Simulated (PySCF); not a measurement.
**AtO+: bond curves at several levels of theory**

The task here is to estimate one member of a computed series from the others.

Method: At cc-pVDZ-PP with ECP60, O cc-pVDZ, scalar-relativistic core potentials; program: PySCF 2.14.0.

Set-up of the first run:

The job is set up so:

```
atoms                         : At, O
charge                        : 1
basis                         : At cc-pVDZ-PP with ECP60, O cc-pVDZ
Hamiltonian                   : scalar-relativistic core potentials
basis functions               : 37
electrons treated             : 32
masses in u                   : 209.9871, 15.9949
levels                        : PBE0, PBE, r²SCAN, M06-L, TPSS, revPBE, HF, MP2, SCS-MP2, CCSD, CCSD(T)
grid                          : 80 radial by 434 angular points
occupations                   : held fixed by the projection of orbital angular momentum
dissociation limit            : At+ + O, each in its ground configuration
starting distance in angstrom : 2.125
values of 2S to try           : 0, 2, 4
```

Among the steps run: Input; PBE0 along the bond; Excited determinants; PBE (GGA); r²SCAN (meta-GGA); M06-L; TPSS (meta-GGA); revPBE; ROHF (mean field); Correlated methods on the Hartree–Fock reference.

One of the session's tables, all rows but one given; the rest of the session is left out.

It belongs to the step «Constants by level of theory». 

```
    level  Re (Å)  ωe (cm⁻¹)  De (eV)
     ROHF   2.278        317    -0.76
ROHF-CCSD   1.990        667     1.70
      PBE       ?          ?        ?
   revPBE   1.984        680     3.28
     TPSS   1.974        695     3.20
   r²SCAN   1.960        713     2.90
    M06-L   1.972        687     3.12
     PBE0   1.944        734     2.50
```

**Question.** Estimate the row for PBE.

As computed: Re (Å): 1.977; ωe (cm⁻¹): 690; De (eV): 3.59. In the column «Re (Å)» it lies between TPSS (1.974) and revPBE (1.984).

De is counted to At+ + O in their ground configurations.
